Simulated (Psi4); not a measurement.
**CCSD(T)/6-311+G(d,p) run of BCl3 (boron trichloride)**

Aim: the energy change on altering one bond length of BCl3 (boron trichloride) at CCSD(T)/6-311+G**, from 2 runs. 

Program for the calculation: Psi4 1.11.

## Step 1: The system as given

BCl3 has 4 atoms, charge 0, and is taken as a singlet. SMILES: `ClB(Cl)Cl`. Geometry: relaxed at PBE0-D4/def2-TZVP.

Bond lengths: Cl1–B2 1.737 Å, B2–Cl3 1.737 Å, B2–Cl4 1.737 Å. Angles: Cl1–B2–Cl3 120.0°, Cl1–B2–Cl4 120.0°, Cl3–B2–Cl4 120.0°.

## Step 2: The energy at CCSD(T)/6-311+G(d,p)

Input file job.dat:

```
memory 2.2 GB

molecule m {
  0 1
  Cl
  B 1 R2
  Cl 2 R3 1 A3
  Cl 2 R4 1 A4 3 D4

  R2 = 1.737073
  R3 = 1.737081
  A3 = 119.99953
  R4 = 1.737051
  A4 = 119.99901
  D4 = 179.99938
  symmetry c1
  no_reorient
  no_com
}

set {
  basis           6-311+G**
  puream          true
  e_convergence   1e-09
  d_convergence   1e-08
  scf_type        pk
  num_frozen_docc 16
}

result = energy("ccsd(t)")
print_variables()
```

Started as:

```bash
$ psi4 -i job.dat -o job.out -n 1
```

job.out:

```text
[...]
  Running in c1 symmetry.
[...]
  Nuclear repulsion =  230.173186418441333
[...]
  Multiplicity = 1
[...]
  Nalpha       = 28
  Nbeta        = 28
[...]
    Number of basis functions: 112
[...]
   @RHF iter   1: -1403.30600691694349   -1.74542e-01   2.28999e-03 ADIIS/DIIS
[...]
   @RHF iter   9: -1403.33954124476054   -7.86713e-11   9.95791e-09 DIIS
[...]
    Orbital Energies [Eh]
    ---------------------
    Doubly Occupied:
       1A   -104.861420     2A   -104.861418     3A   -104.861416
       4A    -10.590144     5A    -10.590141     6A    -10.590113
       7A     -8.058163     8A     -8.058159     9A     -8.058158
      10A     -8.055847    11A     -8.055843    12A     -8.055841
      13A     -8.055476    14A     -8.055473    15A     -8.055471
      16A     -7.779499    17A     -1.187000    18A     -1.124443
      19A     -1.124438    20A     -0.710223    21A     -0.616608
      22A     -0.616605    23A     -0.559850    24A     -0.496342
      25A     -0.496340    26A     -0.486255    27A     -0.486253
      28A     -0.459877
[...]
  @RHF Final Energy: -1403.33954124476054
   => Energetics <=
    Nuclear Repulsion Energy =            230.1731864184413325
    One-Electron Energy =               -2397.0118272977729248
    Two-Electron Energy =                 763.4990996345709391
    Total Energy =                      -1403.3395412447607669
[...]
 Multipole Moments:
 ------------------------------------------------------------------------------------
     Multipole            Electronic (a.u.)      Nuclear  (a.u.)        Total (a.u.)
 ------------------------------------------------------------------------------------
 L = 1.  Multiply by 2.5417464519 to convert [e a0] to [Debye]
 Dipole X            :         -0.0000074            0.0000033           -0.0000041
 Dipole Y            :          0.0000572           -0.0000036            0.0000536
 Dipole Z            :          0.0000419           -0.0000091            0.0000328
 Magnitude           :                                                    0.0000629
[...]
      * MP2 total energy                      = -1403.840495020549952
[...]
      * CCSD total energy                     = -1403.875545477147170
[...]
      * CCSD(T) total energy                  = -1403.892398904851234
[...]
```

It took 1.9 min on 1 thread of AMD EPYC 7R43 (Zen 3), shared host; peak memory 1.1 GiB.

## Step 3: The distorted shape at the same level

Input file bcl3.json:

```json
{
  "schema_name": "qcschema_input",
  "schema_version": 1,
  "molecule": {
    "schema_name": "qcschema_molecule",
    "schema_version": 2,
    "symbols": ["Cl", "B", "Cl", "Cl"],
    "geometry": [-1.07228729, 2.14706903, 6.81132128, 0.0, 0.0, -1.89e-05, 1.78014091, -2.68919366, -0.61227126, -1.29276164, 1.7132446, -2.48370484],
    "molecular_charge": 0,
    "molecular_multiplicity": 1,
    "fix_symmetry": "c1",
    "fix_com": true,
    "fix_orientation": true
  },
  "driver": "energy",
  "model": {
    "method": "ccsd(t)",
    "basis": "6-311+G**"
  },
  "keywords": {
    "puream": true,
    "e_convergence": 1e-09,
    "d_convergence": 1e-08,
    "scf_type": "pk",
    "num_frozen_docc": 16
  }
}
```

Started as:

```bash
$ psi4 --qcschema bcl3.json -n 1 --memory 2200MB
```

stdout:

```text
[...]
  Running in c1 symmetry.
[...]
  Nuclear repulsion =  176.486882457854051
[...]
  Multiplicity = 1
[...]
  Nalpha       = 28
  Nbeta        = 28
[...]
    Number of basis functions: 112
[...]
   @RHF iter   1: -1402.97635549107531   -5.11548e-01   3.75177e-03 DIIS/ADIIS
[...]
   @RHF iter  13: -1403.11442159283683   -1.36424e-11   5.83927e-09 DIIS
[...]
    Orbital Energies [Eh]
    ---------------------
    Doubly Occupied:
       1A   -104.966530     2A   -104.966525     3A   -104.732431
       4A    -10.692354     5A    -10.692335     6A    -10.455108
       7A     -8.160183     8A     -8.160178     9A     -8.157549
      10A     -8.157544    11A     -8.157313    12A     -8.157308
      13A     -7.924982    14A     -7.922429    15A     -7.920832
      16A     -7.920829    17A     -1.257321    18A     -1.212875
      19A     -0.941633    20A     -0.780170    21A     -0.685055
      22A     -0.624378    23A     -0.623587    24A     -0.568845
      25A     -0.556152    26A     -0.357824    27A     -0.357823
      28A     -0.329342
[...]
  @RHF Final Energy: -1403.11442159283683
   => Energetics <=
    Nuclear Repulsion Energy =            176.4868824578540512
    One-Electron Energy =               -2288.3237361096571476
    Two-Electron Energy =                 708.7224320589663193
    Total Energy =                      -1403.1144215928370613
[...]
 Multipole Moments:
 ------------------------------------------------------------------------------------
     Multipole            Electronic (a.u.)      Nuclear  (a.u.)        Total (a.u.)
 ------------------------------------------------------------------------------------
 L = 1.  Multiply by 2.5417464519 to convert [e a0] to [Debye]
 Dipole X            :         10.6224390           -9.9434363            0.6790026
 Dipole Y            :        -21.2686436           19.9090395           -1.3596041
 Dipole Z            :        -67.4741183           63.1607736           -4.3133448
 Magnitude           :                                                    4.5732386
[...]
      * MP2 total energy                      = -1403.628915917830682
[...]
      * CCSD total energy                     = -1403.676007583689398
[...]
      * CCSD(T) total energy                  = -1403.733036834711584
[...]
```

The result, in JSON:

```text
{
 "driver": "energy",
 "model": {
  "method": "ccsd(t)",
  "basis": "6-311+G**"
 },
 "success": true,
 "return_result": -1403.7330368347116,
 "properties": {
  "calcinfo_nbasis": 112,
  "calcinfo_nmo": 112,
  "calcinfo_nalpha": 28,
  "calcinfo_nbeta": 28,
  "calcinfo_natom": 4,
  "nuclear_repulsion_energy": 176.48688245785405,
  "return_energy": -1403.7330368347116,
  "scf_one_electron_energy": -2288.323736109657,
  "scf_two_electron_energy": 708.7224320589663,
  "scf_dipole_moment": [0.6790026227694756, -1.3596041325628754, -4.313344773268092],
  "scf_total_energy": -1403.1144215928368,
  "scf_iterations": 13,
  "mp2_same_spin_correlation_energy": -0.13449430438045118,
  "mp2_opposite_spin_correlation_energy": -0.38000002062433014,
  "mp2_singles_energy": -4.371849712184976e-26,
  "mp2_doubles_energy": -0.5144943250047813,
  "mp2_correlation_energy": -0.5144943250047813,
  "mp2_total_energy": -1403.6289159178307,
  "ccsd_same_spin_correlation_energy": -0.12552792337049218,
  "ccsd_opposite_spin_correlation_energy": -0.4360580674928886,
  "ccsd_singles_energy": 0.0,
  "ccsd_doubles_energy": -0.5615859908633808,
  "ccsd_correlation_energy": -0.5615859908633742,
  "ccsd_total_energy": -1403.6760075836894,
  "ccsd_iterations": 25,
  "ccsd_prt_pr_correlation_energy": -0.6186152418856329,
  "ccsd_prt_pr_total_energy": -1403.7330368347116
 }
}
```

Run time: 2.2 min. Hardware: 1 thread of AMD EPYC 7R43 (Zen 3), shared host; peak memory 1.1 GiB.

## Step 4: Summary of results

At CCSD(T)/6-311+G**, 16 core orbitals frozen:

```
                                                          quantity           value
                                         first shape: total energy  -1403.89240 Eh
                  first shape: HOMO energy (Hartree–Fock orbitals)       -12.51 eV
                  first shape: LUMO energy (Hartree–Fock orbitals)         1.28 eV
                first shape: HOMO–LUMO gap (Hartree–Fock orbitals)        13.79 eV
         first shape: correlation energy (16 core orbitals frozen)      -552.9 mEh
                                       first shape: (T) correction      -16.85 mEh
                                        first shape: T1 diagnostic           0.013
                                     distorted shape: total energy  -1403.73304 Eh
              distorted shape: HOMO energy (Hartree–Fock orbitals)        -8.96 eV
              distorted shape: LUMO energy (Hartree–Fock orbitals)        -3.18 eV
            distorted shape: HOMO–LUMO gap (Hartree–Fock orbitals)         5.78 eV
     distorted shape: correlation energy (16 core orbitals frozen)      -618.6 mEh
                                   distorted shape: (T) correction      -57.03 mEh
                                    distorted shape: T1 diagnostic           0.083
energy change with the Cl1–B2 bond stretched from 1.737 to 3.822 Å        4.336 eV
```

In words: With the Cl1–B2 bond stretched from 1.737 to 3.822 Å the energy rises by 4.34 eV (418 kJ/mol). The first shape isn't relaxed at this level, so the change isn't measured from a minimum. The triples (first shape) make up 3.0 % of the correlation energy. The T1 diagnostic (distorted shape) of 0.083 is above the customary mark for such species, so a single reference may not serve. The triples (distorted shape) make up 9.2 % of the correlation energy.
